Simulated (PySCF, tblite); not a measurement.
**C₄H₃BF₂O: geometry, infrared bands and NMR shifts**

What infrared bands and NMR shifts should C₄H₃BF₂O (`FBc1occc1F`) show?

The runs use tblite 0.8.0 and PySCF 2.14.0, with density-fitted response routines of our own; the level of theory stands in each step. All values are computed, except where a source is named. Atoms count from 0, in the outputs and in this text.

### Step 1. The molecule as given

11 atoms, charge 0, multiplicity 1; geometry from: force field or distance geometry start.

Bonds of the start (Å): F0–B1 1.46, B1–C2 1.55, C2–O3 1.31, O3–C4 1.31, C4–C5 1.39, C5–C6 1.38, C6–F7 1.36, C6–C2 1.39, B1–H8 1.18, C4–H9 1.08, C5–H10 1.08.

### Step 2. Geometry optimisation with GFN2-xTB

What the job is given:

```
{"job": {"kind": "relax", "xc": "GFN2-xTB", "basis": "xTB"}, "charge": 0, "multiplicity": 1}
F      2.842800    -1.371700     0.331900
B      2.098900    -0.152400     0.032500
C      0.551500    -0.170200     0.042900
O     -0.192500    -1.219000     0.280700
C     -1.462700    -0.893300     0.213000
C     -1.579200     0.447500    -0.116000
C     -0.280600     0.910100    -0.222100
F      0.106700     2.177700    -0.514000
H      2.697100     0.837100    -0.191900
H     -2.288600    -1.576400     0.370000
H     -2.488000     1.013400    -0.252900
```

The run is started by

```sh
OMP_NUM_THREADS=1 python probes_run.py task.json out
```

One launch serves the whole session: the jobs run in the order shown.

**Question.** This job is followed by: GFN2-xTB harmonic vibrations, gas phase; GIAO PBE0/pcSseg-1 NMR shielding, non-relativistic, gas phase. Predict these results of the whole session: strongest single infrared mode (GFN2-xTB); zero-point energy (GFN2-xTB); 13C shifts against TMS (PBE0/pcSseg-1); 1H shifts against TMS (PBE0/pcSseg-1); 19F shifts against CFCl3 (PBE0/pcSseg-1); 11B shifts against BF3·OEt2 (PBE0/pcSseg-1); 17O shifts against H2O (PBE0/pcSseg-1).

**Answer**, as computed:

| quantity | value |
| --- | --- |
| strongest single infrared mode (GFN2-xTB) | 1305 cm⁻¹, 374 km/mol |
| zero-point energy (GFN2-xTB) | 41.3 kcal/mol |
| 13C shifts against TMS (PBE0/pcSseg-1) | 184.3, 154.4, 148.0, 109.4 ppm |
| 1H shifts against TMS (PBE0/pcSseg-1) | 7.66, 6.56, 5.41 ppm |
| 19F shifts against CFCl3 (PBE0/pcSseg-1) | -56.6, -153.4 ppm |
| 11B shifts against BF3·OEt2 (PBE0/pcSseg-1) | 37.6 ppm |
| 17O shifts against H2O (PBE0/pcSseg-1) | 288.4 ppm |

In words: Relaxing lowered the energy by 0.429 eV in 25 steps; the close pair that moved most is F0–B1, from 1.459 to 1.316 Å. No mode is imaginary among the 27: a minimum at this level. The strongest single mode, at 1305 cm⁻¹, has its largest shares on B1, F0 and C6 (the list is cut at 3 atoms). GFN2-xTB is a fitted tight-binding method: band positions and strengths are rough. Its intensities can rank the bands wrongly. At PBE0/pcSseg-1: The widest tensor belongs to F0: span 487 ppm, with a paramagnetic part of -238 ppm. NICS(1)zz of -24 ppm above the planar ring from C2 marks a diatropic (aromatic) ring current.

Wall times with 11 atoms in the input: PBE0/pcSseg-1 NMR shielding in PySCF, 17 s, on one thread of Arm Neoverse V1. The hosts were shared with other jobs.
